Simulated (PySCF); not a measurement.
# CH8B2P− (SMILES BP[BH2-]C) at B3LYP/6-31+G(d) (spherical functions)

Aim: the vertical singlet–triplet gap of CH8B2P− at B3LYP/6-31+G* (spherical functions), from 2 runs. Input form: a Python script.

Program for the calculation: PySCF 2.14.0.

### Step 1. The system as given

CH8B2P−: 12 atoms, total charge -1, spin state singlet. SMILES: `BP[BH2-]C`. The coordinates come from a GFN2-xTB relaxation. This is one conformer, not always the lowest.

Bond lengths: B1–P2 1.806 Å, P2–B3 2.038 Å, B3–C4 1.631 Å, B1–H5 1.183 Å, B1–H6 1.183 Å, P2–H7 1.390 Å, B3–H8 1.205 Å, B3–H9 1.209 Å, C4–H10 1.094 Å, C4–H11 1.091 Å, C4–H12 1.092 Å. Some angles: B1–P2–B3 110.4°, P2–B3–C4 109.3°, B1–P2–H7 101.5°, B3–P2–H7 104.5°, P2–B1–H5 119.0°, P2–B1–H6 122.6°, P2–B3–H8 104.4°, P2–B3–H9 105.8°, C4–B3–H8 112.9°, C4–B3–H9 112.2°.

### Step 2. The energy at B3LYP/6-31+G(d) (spherical functions)

The input, job.py:

```python
# BP[BH2-]C
from pyscf import gto, dft

mol = gto.M(
    atom=[
    ('B', (-1.035160, 2.239660, 0.581070)),
    ('P', (-0.156110, 0.716370, 0.993640)),
    ('B', (-0.123150, -0.542070, -0.609530)),
    ('C', (0.790080, -1.845980, -0.252690)),
    ('H', (-2.180890, 2.181380, 0.292590)),
    ('H', (-0.554610, 3.311290, 0.725770)),
    ('H', (1.151300, 1.173580, 1.105420)),
    ('H', (-1.281250, -0.818720, -0.796990)),
    ('H', (0.336280, 0.101570, -1.524130)),
    ('H', (0.844720, -2.528780, -1.105860)),
    ('H', (0.392580, -2.414860, 0.588590)),
    ('H', (1.816210, -1.573440, 0.002130)),
],
    max_memory=1860,
    verbose=3,
    charge=-1,
    spin=0,
    basis='6-31+g*',
)

mf = dft.RKS(mol)
mf.xc = 'b3lyp'
mf.conv_tol = 1e-10
mf.grids.level = 4
mf.kernel()
if not mf.converged:
    mf = mf.newton().run(mf.mo_coeff, mf.mo_occ)

e_final = mf.e_tot
print('E(%s) = %.9f' % ('B3LYP', e_final))
```

Launch:

```console
$ OMP_NUM_THREADS=1 python job.py
```

Standard output:

```text
converged SCF energy = -434.016686040839
E(B3LYP) = -434.016686041
```

Wall time 20 s (1 thread of Arm Neoverse V1, shared host); peak memory 0.46 GiB.

### Step 3. The triplet

The input, run.py:

```python
from pyscf import gto, dft

mol = gto.M(
    atom=[
    ('B', (-1.035160, 2.239660, 0.581070)),
    ('P', (-0.156110, 0.716370, 0.993640)),
    ('B', (-0.123150, -0.542070, -0.609530)),
    ('C', (0.790080, -1.845980, -0.252690)),
    ('H', (-2.180890, 2.181380, 0.292590)),
    ('H', (-0.554610, 3.311290, 0.725770)),
    ('H', (1.151300, 1.173580, 1.105420)),
    ('H', (-1.281250, -0.818720, -0.796990)),
    ('H', (0.336280, 0.101570, -1.524130)),
    ('H', (0.844720, -2.528780, -1.105860)),
    ('H', (0.392580, -2.414860, 0.588590)),
    ('H', (1.816210, -1.573440, 0.002130)),
],
    verbose=3,
    basis='6-31+g*',
    charge=-1,
    spin=2,
    max_memory=1860,
)

calc0 = dft.UKS(mol)
calc0.xc = 'b3lyp'
calc0.conv_tol = 1e-10
calc0.grids.level = 4
calc0.kernel()
if not calc0.converged:
    calc0 = calc0.newton().run(calc0.mo_coeff, calc0.mo_occ)

etot = calc0.e_tot
print('E(%s) = %.9f' % ('B3LYP', etot))
```

Launch:

```console
$ OMP_NUM_THREADS=1 python run.py
```

Standard output:

```text
WARN: HOMO -0.124610890642707 >= LUMO -0.27207278529538

WARN: HOMO 0.11998979150332 >= LUMO 0.0328805354362167

WARN: HOMO 0.0583128821371184 >= LUMO -0.00942826260413332

WARN: HOMO 0.0407088643513704 >= LUMO -0.0169531798386653

WARN: HOMO 0.0469614393879443 >= LUMO -0.00938841417436853

WARN: HOMO 0.0465326926025349 >= LUMO -0.00867262298971028

WARN: HOMO 0.0465039567118635 >= LUMO -0.00860483724257399

WARN: HOMO 0.0464845318442331 >= LUMO -0.00839774688738082

WARN: HOMO 0.0465011082426616 >= LUMO -0.00843185997450968

WARN: HOMO 0.0465275271664818 >= LUMO -0.00841624248728623

WARN: HOMO 0.0465316778203273 >= LUMO -0.00841842571948348

WARN: HOMO 0.0465280779814918 >= LUMO -0.00842956271755879

WARN: HOMO 0.0465316375167069 >= LUMO -0.00842544802683376

WARN: HOMO 0.046531603702594 >= LUMO -0.00842668310185379

WARN: HOMO 0.0465309789738035 >= LUMO -0.00842736977875003

WARN: HOMO 0.0465315031213667 >= LUMO -0.00842679874796515

converged SCF energy = -433.910330841316  <S^2> = 2.0045375  2S+1 = 3.0030235
E(B3LYP) = -433.910330841
```

Run time: 44 s. Hardware: 1 thread of Arm Neoverse V1, shared host; peak memory 0.49 GiB.

### Step 4. What came out

Level: B3LYP/6-31+G* (spherical functions).

```
                                                      quantity          value
                                         singlet: total energy  -434.01669 Eh
                                          singlet: HOMO energy       -1.47 eV
                                          singlet: LUMO energy        2.88 eV
singlet: HOMO–LUMO gap (to an unbound level, set by the basis)        4.35 eV
                                         triplet: total energy  -433.91033 Eh
                   triplet: HOMO energy (highest over α and β)        1.27 eV
                                                 triplet: ⟨S²⟩          2.005
              vertical energy of the triplet above the singlet       2.894 eV
```

In words: At this shape the triplet lies 2.89 eV (279 kJ/mol) above the singlet. Mulliken charges (triplet) run from -0.81 on C4 to +0.22 on P2; in a basis this large or diffuse they mean little. The HOMO (triplet) lies at positive energy, 1.27 eV; only total energies tell whether the electron is bound.
